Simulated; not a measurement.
BiS:

```
Bi S
1.0
     4.00294    0.00000    0.00000
     0.00000    4.00294    0.00000
     0.00000    0.00000    4.00294
Bi S
1 1
Direct
  0.50000 0.50000 0.50000
  0.00000 0.00000 0.00000
```

The cell was built by a generator and needn't be a form met in nature.

```yaml
Program: an electronic-structure code
Task: relaxation of cell and atoms
Functional: PBE0
Potentials_or_basis: built-in PAW
Cutoff: "420 eV (not typed: the program's choice for these potentials)"
k_mesh: 4 × 4 × 4
Occupations: fermi-dirac, width 0.05 eV
Spin: no spin polarisation
```

At the start: volume 32.07 Å³/atom.

Problem. Where does the relaxation end?

Solution. It ends after 6 steps and the volume is 22.51 Å³/atom (-29.8 %); space group Pm-3m (No. 221, to 0.05 Å).

The path:
```
step  energy change (eV)  largest force (eV/Å)  volume (Å³)
   1              0.0000                0.0000        64.14
   2             -0.6999                0.0000        55.21
   3             -1.0995                0.0000        47.15
   4             -1.1189                0.0000        44.07
   5             -1.1244                0.0000        45.02
   6             -1.1223                0.0000        45.02
```

Final structure:
```
Bi S
1.0
     3.55730    0.00000    0.00000
     0.00000    3.55730    0.00000
     0.00000    0.00000    3.55730
Bi S
1 1
Direct
  0.50000 0.50000 0.50000
  0.00000 0.00000 0.00000
```

Caveat: the k mesh is coarse (spacing up to 0.39 Å⁻¹), so the values aren't converged, least of all with exact exchange; the volume moved by over 15 %; the plane-wave basis is chosen anew once the cell has moved, so the energies of steps on either side of that aren't comparable; the PAW data sets come from PBE, with cores solved anew for the run's functional, which leaves a small shift of forces and pressure.

Run time: the PBE0 cell relaxation behind this (2 atoms in its input) took 38 s of wall time on one NVIDIA H100 GPU, with 2 threads of AMD EPYC 7R13 (Zen 3). The host was shared, so the time is rough. The program was a development build.
